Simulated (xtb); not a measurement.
**singlet C4H11Si+ at 3 levels**

Wanted: a comparison of 3 runs (GFN2-xTB, GFN0-xTB, GFN1-xTB) of singlet C4H11Si+. 

The results are computed with xtb 6.7.1.

7 further runs of the same task are left out: 7 set aside as unsound or not needed.

### Step 1. The molecule

C4H11Si+: 16 atoms, total charge +1, spin state singlet. As SMILES of the parent species, `C[C](C)C[SiH3]`. Geometry: relaxed at GFN2-xTB. This is one conformer, not always the lowest. That shape belongs to the parent species and isn't relaxed for this state.

Bond lengths: C1–C2 1.487 Å, C2–C3 1.487 Å, C2–C4 1.467 Å, C4–Si5 1.935 Å, C1–H6 1.090 Å, C1–H7 1.099 Å, C1–H8 1.089 Å, C3–H9 1.089 Å, C3–H10 1.090 Å, C3–H11 1.098 Å, C4–H12 1.091 Å, C4–H13 1.091 Å, Si5–H14 1.463 Å, Si5–H15 1.463 Å, Si5–H16 1.463 Å. Some angles: C1–C2–C3 118.4°, C1–C2–C4 119.6°, C3–C2–C4 119.6°, C2–C4–Si5 111.6°, C2–C1–H6 110.9°, C2–C1–H7 111.7°, C2–C1–H8 111.0°, C2–C3–H9 111.0°, C2–C3–H10 110.9°, C2–C3–H11 111.7°.

### Step 2. Energy and forces at GFN2-xTB (run 1)

The input, struc.xyz:

```xyz
16

C      0.30187000     1.61505000    -0.71275000
C      0.56893000     0.45318000     0.17588000
C      1.73675000    -0.41537000    -0.12793000
C     -0.49224000    -0.04194000     1.05953000
Si    -1.72809000    -1.19084000     0.11311000
H      1.22647000     2.14033000    -0.95377000
H     -0.14761000     1.30361000    -1.66585000
H     -0.38609000     2.31641000    -0.24291000
H      1.98677000    -1.04599000     0.72395000
H      2.60948000     0.18424000    -0.38804000
H      1.53765000    -1.07881000    -0.98023000
H     -0.07200000    -0.61549000     1.88724000
H     -1.06419000     0.78622000     1.48108000
H     -0.97896000    -2.32763000    -0.42313000
H     -2.33097000    -0.41946000    -0.97430000
H     -2.76776000    -1.66350000     1.02813000
```

The run is started by

```bash
xtb struc.xyz --json --gfn 2 --chrg 1 --grad > out.txt 2> xtb.err
```

Log:

```text
* xtb version 6.7.1
[...]
          :  # basis functions                  37          :
[...]
          :  # electrons                        30          :
[...]
          :  Hamiltonian                  GFN2-xTB          :
[...]
          :  net charge                          1          :
          :  unpaired electrons                  0          :
[...]
   *** convergence criteria satisfied after 12 iterations ***
[...]
         ::                     SUMMARY                     ::
         :::::::::::::::::::::::::::::::::::::::::::::::::::::
         :: total energy             -15.447890132771 Eh    ::
         :: gradient norm              0.078453282570 Eh/a0 ::
         :: HOMO-LUMO gap              2.620485140258 eV    ::
         ::.................................................::
         :: SCC energy               -15.674093612145 Eh    ::
         :: -> isotropic ES            0.099833320038 Eh    ::
         :: -> anisotropic ES         -0.010256539175 Eh    ::
         :: -> anisotropic XC          0.010602460339 Eh    ::
         :: -> dispersion             -0.008286358236 Eh    ::
         :: repulsion energy           0.226203479373 Eh    ::
         :: add. restraining           0.000000000000 Eh    ::
         :: total charge               1.000000000000 e     ::
         :::::::::::::::::::::::::::::::::::::::::::::::::::::
[...]
        15        2.0000           -0.5949092             -16.1883 (HOMO)
        16                         -0.4986082             -13.5678 (LUMO)
[...]
          | TOTAL ENERGY              -15.447890132771 Eh   |
          | GRADIENT NORM               0.078453282570 Eh/α |
          | HOMO-LUMO GAP               2.620485140258 eV   |
           -------------------------------------------------
[...]
```

Standard error:

```text
normal termination of xtb
```

It took 0.029 s on 1 thread of AMD EPYC 9R45 (Zen 5), shared host.

### Step 3. Energy and forces at GFN0-xTB (run 2)

The input, mol.xyz:

```xyz
16

C      0.301870     1.615050    -0.712750
C      0.568930     0.453180     0.175880
C      1.736750    -0.415370    -0.127930
C     -0.492240    -0.041940     1.059530
Si    -1.728090    -1.190840     0.113110
H      1.226470     2.140330    -0.953770
H     -0.147610     1.303610    -1.665850
H     -0.386090     2.316410    -0.242910
H      1.986770    -1.045990     0.723950
H      2.609480     0.184240    -0.388040
H      1.537650    -1.078810    -0.980230
H     -0.072000    -0.615490     1.887240
H     -1.064190     0.786220     1.481080
H     -0.978960    -2.327630    -0.423130
H     -2.330970    -0.419460    -0.974300
H     -2.767760    -1.663500     1.028130
```

The run is started by

```bash
xtb mol.xyz --gfn 0 --chrg 1 --uhf 0 --grad | tee out.txt
```

Log:

```text
* xtb version 6.7.1
[...]
          :  # basis functions                  48          :
[...]
          :  # electrons                        30          :
[...]
 Zeroth order Hamiltonian       ...        0 min,  0.000 sec ( 11.567%)
[...]
         ::                     SUMMARY                     ::
         :::::::::::::::::::::::::::::::::::::::::::::::::::::
         :: total energy             -14.710292107802 Eh    ::
         :: gradient norm              0.068759039186 Eh/a0 ::
         :: HOMO-LUMO gap              3.162518931789 eV    ::
         ::.................................................::
         :: H0 energy                -16.235587206261 Eh    ::
         :: repulsion energy           0.243388147760 Eh    ::
         :: electrostat energy         1.285887471744 Eh    ::
         :: -> Gsolv                   0.000000000000 Eh    ::
         ::    -> Gsasa                0.000000000000 Eh    ::
         ::    -> Gshift               0.000000000000 Eh    ::
         :: dispersion energy         -0.003980521045 Eh    ::
         :: short-range corr.          0.000000000000 Eh    ::
         :: add. restraining           0.000000000000 Eh    ::
         :: total charge               1.000000000000 e     ::
         :::::::::::::::::::::::::::::::::::::::::::::::::::::
[...]
        15        2.0000           -0.4511064             -12.2752 (HOMO)
        16                         -0.3348860              -9.1127 (LUMO)
[...]
          | TOTAL ENERGY              -14.710292107802 Eh   |
          | GRADIENT NORM               0.068759039186 Eh/α |
          | HOMO-LUMO GAP               3.162518931789 eV   |
           -------------------------------------------------
[...]
```

Standard error:

```text
normal termination of xtb
```

It took 0.025 s on 1 thread of AMD EPYC 9R45 (Zen 5), shared host.

### Step 4. Energy and gradient at GFN1-xTB (run 3)

The input, input.inp:

```
$chrg 1
$spin 0
$end
```

The input, mol.xyz:

```xyz
16
C4H11Si
C      0.30187000     1.61505000    -0.71275000
C      0.56893000     0.45318000     0.17588000
C      1.73675000    -0.41537000    -0.12793000
C     -0.49224000    -0.04194000     1.05953000
Si    -1.72809000    -1.19084000     0.11311000
H      1.22647000     2.14033000    -0.95377000
H     -0.14761000     1.30361000    -1.66585000
H     -0.38609000     2.31641000    -0.24291000
H      1.98677000    -1.04599000     0.72395000
H      2.60948000     0.18424000    -0.38804000
H      1.53765000    -1.07881000    -0.98023000
H     -0.07200000    -0.61549000     1.88724000
H     -1.06419000     0.78622000     1.48108000
H     -0.97896000    -2.32763000    -0.42313000
H     -2.33097000    -0.41946000    -0.97430000
H     -2.76776000    -1.66350000     1.02813000
```

The run is started by

```bash
xtb mol.xyz --gfn 1 --grad -I input.inp > out.txt
```

Log:

```text
* xtb version 6.7.1
[...]
          :  # basis functions                  48          :
[...]
          :  # electrons                        30          :
[...]
          :  Hamiltonian                  GFN1-xTB          :
[...]
          :  net charge                          1          :
          :  unpaired electrons                  0          :
[...]
   *** convergence criteria satisfied after 11 iterations ***
[...]
         ::                     SUMMARY                     ::
         :::::::::::::::::::::::::::::::::::::::::::::::::::::
         :: total energy             -15.762657058552 Eh    ::
         :: gradient norm              0.072514657580 Eh/a0 ::
         :: HOMO-LUMO gap              2.703918820983 eV    ::
         ::.................................................::
         :: SCC energy               -15.974851630231 Eh    ::
         :: -> electrostatic           0.099274752380 Eh    ::
         :: repulsion energy           0.218270510532 Eh    ::
         :: dispersion energy         -0.006075938854 Eh    ::
         :: halogen bond corr.         0.000000000000 Eh    ::
         :: add. restraining           0.000000000000 Eh    ::
         :: total charge               1.000000000000 e     ::
         :::::::::::::::::::::::::::::::::::::::::::::::::::::
[...]
        15        2.0000           -0.6357941             -17.3008 (HOMO)
        16                         -0.5364269             -14.5969 (LUMO)
[...]
          | TOTAL ENERGY              -15.762657058552 Eh   |
          | GRADIENT NORM               0.072514657580 Eh/α |
          | HOMO-LUMO GAP               2.703918820983 eV   |
           -------------------------------------------------
[...]
```

Standard error:

```text
normal termination of xtb
```

Wall time 0.033 s (1 thread of AMD EPYC 9R45 (Zen 5), shared host).

### Step 5. The series

```
run     level  energy (Eh)  HOMO energy (eV)  LUMO energy (eV)  HOMO–LUMO gap (eV)  wall time
  1  GFN2-xTB   -15.447890            -16.19            -13.57                2.62    0.029 s
  2  GFN0-xTB   -14.710292            -12.28             -9.11                3.16    0.025 s
  3  GFN1-xTB   -15.762657            -17.30            -14.60                2.70    0.033 s
```

### Step 6. What came out

| quantity | value |
| --- | --- |
| run 3: total energy | -15.76266 Eh |
| run 3: HOMO energy | -17.30 eV |
| run 3: LUMO energy | -14.60 eV |
| run 3: HOMO–LUMO gap | 2.70 eV |
| run 3: dispersion energy | -15.95 kJ/mol |
| run 3: largest force on an atom | 2.629 eV/Å |

What this shows: The HOMO–LUMO gap runs from 2.62 eV (GFN2-xTB) to 3.16 eV (GFN0-xTB). Force-field and semi-empirical energies have zeros of their own, so their totals don't compare. All runs together took 0.087 s, the longest 0.033 s.
